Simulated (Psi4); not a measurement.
# B3LYP/cc-pVDZ (density fitting with def2-universal-jkfit, sweep point 3) run of CSe (SMILES [C][Se])

Aim: the vertical singlet–triplet gap of CSe at B3LYP/cc-pVDZ (density fitting with def2-universal-jkfit, sweep point 3), from 2 runs. 

Program for the calculation: Psi4 1.11.

4 further runs of the same task are left out: 2 for a known fault of the program, 2 set aside as unsound or not needed.

## Step 1: Starting point

CSe has 2 atoms, charge 0, and is taken as a singlet. SMILES: `[C][Se]`. The shape comes from GFN2-xTB, which is rough for such elements, and wasn't checked as a minimum.

Bond lengths: C1–Se2 1.654 Å.

## Step 2: The energy at B3LYP/cc-pVDZ (density fitting with def2-universal-jkfit, sweep point 3)

cse.inp reads:

```
memory 1.6 GB

molecule {
  C      0.00000000     0.00000000     0.00000000
  Se     0.00000000     0.00000000     3.12609834
  units au
  symmetry c1
}

set reference rks
set puream true
set scf_type df
set dft_radial_points 99
set dft_spherical_points 590
set df_basis_scf def2-universal-jkfit

e = energy("b3lyp/cc-pVDZ")
```

Launch:

```sh
$ psi4 -i cse.inp -o cse.out -n 1
```

cse.out:

```text
[...]
  Running in c1 symmetry.
[...]
  Nuclear repulsion =   65.257064177961851
[...]
  Multiplicity = 1
[...]
  Nalpha       = 20
  Nbeta        = 20
[...]
    Number of basis functions: 41
[...]
   @DF-RKS iter   1: -2439.31753504136759   -2.39745e+00   1.99842e-02 DIIS/ADIIS
[...]
   @DF-RKS iter   8: -2439.56699498357193   -2.31294e-08   9.59671e-07 DIIS
[...]
    Orbital Energies [Eh]
    ---------------------
    Doubly Occupied:
       1A   -453.956842     2A    -58.146891     3A    -52.199364
       4A    -52.199364     5A    -52.198472     6A    -10.279460
       7A     -7.874952     8A     -5.814874     9A     -5.814874
      10A     -5.814766    11A     -2.165894    12A     -2.163573
      13A     -2.163573    14A     -2.163510    15A     -2.163510
      16A     -0.802646    17A     -0.513163    18A     -0.329572
      19A     -0.329572    20A     -0.296418
[...]
  @DF-RKS Final Energy: -2439.56699498357193
   => Energetics <=
    Nuclear Repulsion Energy =             65.2570641779618512
    One-Electron Energy =               -3522.5953685350777960
    Two-Electron Energy =                1092.1418433797441594
    DFT Exchange-Correlation Energy =     -74.3705340061997475
    Empirical Dispersion Energy =           0.0000000000000000
    VV10 Nonlocal Energy =                  0.0000000000000000
    Total Energy =                      -2439.5669949835719308
[...]
 Multipole Moments:
 ------------------------------------------------------------------------------------
     Multipole            Electronic (a.u.)      Nuclear  (a.u.)        Total (a.u.)
 ------------------------------------------------------------------------------------
 L = 1.  Multiply by 2.5417464519 to convert [e a0] to [Debye]
 Dipole X            :         -0.0000000            0.0000000           -0.0000000
 Dipole Y            :         -0.0000000            0.0000000           -0.0000000
 Dipole Z            :          3.2571448           -2.4316990            0.8254458
 Magnitude           :                                                    0.8254458
[...]
```

It took 4.2 s on 1 thread of Intel Xeon 6975P-C (Granite Rapids), shared host; peak memory 0.42 GiB.

## Step 3: The triplet, same level

calc.dat reads:

```
memory 1600 mb

molecule molecule1 {
  0 3
  C      0.00000000     0.00000000     0.00000000
  Se     0.00000000     0.00000000     3.12609834
  units bohr
  symmetry c1
}

set basis cc-pVDZ
set reference uks
set puream true
set scf_type df
set dft_radial_points 99
set dft_spherical_points 590
set df_basis_scf def2-universal-jkfit
set maxiter 150

energy('b3lyp')
```

Launch:

```sh
$ psi4 -n 1 calc.dat calc.out
```

calc.out:

```text
[...]
  Running in c1 symmetry.
[...]
  Nuclear repulsion =   65.257064177961851
[...]
  Multiplicity = 3
[...]
  Nalpha       = 21
  Nbeta        = 19
[...]
    Number of basis functions: 41
[...]
   @DF-UKS iter   1: -2439.18106945275758   -2.26098e+00   2.05640e-02 DIIS/ADIIS
[...]
   @DF-UKS iter  10: -2439.45775365387726   -6.28734e-08   7.70062e-07 DIIS
[...]
   @S^2 Observed:                2.025333969E+00
[...]
    Orbital Energies [Eh]
    ---------------------
    Alpha Occupied:
       1A   -453.953523     2A    -58.141719     3A    -52.195487
       4A    -52.194372     5A    -52.193043     6A    -10.289691
       7A     -7.869211     8A     -5.815097     9A     -5.809303
      10A     -5.803067    11A     -2.165452    12A     -2.162617
      13A     -2.157424    14A     -2.152958    15A     -2.152182
      16A     -0.806120    17A     -0.541449    18A     -0.367738
      19A     -0.346841    20A     -0.332264    21A     -0.179321
    Alpha Virtual:
      22A     -0.109063    23A      0.083688    24A      0.350891
      25A      0.404318    26A      0.415684    27A      0.419963
[...]
  @DF-UKS Final Energy: -2439.45775365387726
   => Energetics <=
    Nuclear Repulsion Energy =             65.2570641779618512
    One-Electron Energy =               -3522.6490961201634491
    Two-Electron Energy =                1092.3271578536291599
    DFT Exchange-Correlation Energy =     -74.3928795653046819
    Empirical Dispersion Energy =           0.0000000000000000
    VV10 Nonlocal Energy =                  0.0000000000000000
    Total Energy =                      -2439.4577536538772620
[...]
 Multipole Moments:
 ------------------------------------------------------------------------------------
     Multipole            Electronic (a.u.)      Nuclear  (a.u.)        Total (a.u.)
 ------------------------------------------------------------------------------------
 L = 1.  Multiply by 2.5417464519 to convert [e a0] to [Debye]
 Dipole X            :         -0.0000000            0.0000000           -0.0000000
 Dipole Y            :          0.0000000            0.0000000            0.0000000
 Dipole Z            :          2.6318168           -2.4316990            0.2001178
 Magnitude           :                                                    0.2001178
[...]
```

Wall time 4.5 s (1 thread of Intel Xeon 6975P-C (Granite Rapids), shared host); peak memory 0.42 GiB.

## Step 4: Outcome

At B3LYP/cc-pVDZ (density fitting with def2-universal-jkfit, sweep point 3):

| quantity | value |
| --- | --- |
| singlet: total energy | -2439.56699 Eh |
| singlet: dipole moment | 2.10 D |
| singlet: HOMO energy | -8.07 eV |
| singlet: LUMO energy | -2.40 eV |
| singlet: HOMO–LUMO gap | 5.66 eV |
| triplet: total energy | -2439.45775 Eh |
| triplet: dipole moment | 0.51 D |
| triplet: HOMO energy (highest over α and β) | -4.88 eV |
| triplet: ⟨S²⟩ | 2.025 |
| vertical energy of the triplet above the singlet | 2.973 eV |

What this shows: At this shape the triplet lies 2.97 eV (69 kcal/mol) above the singlet.
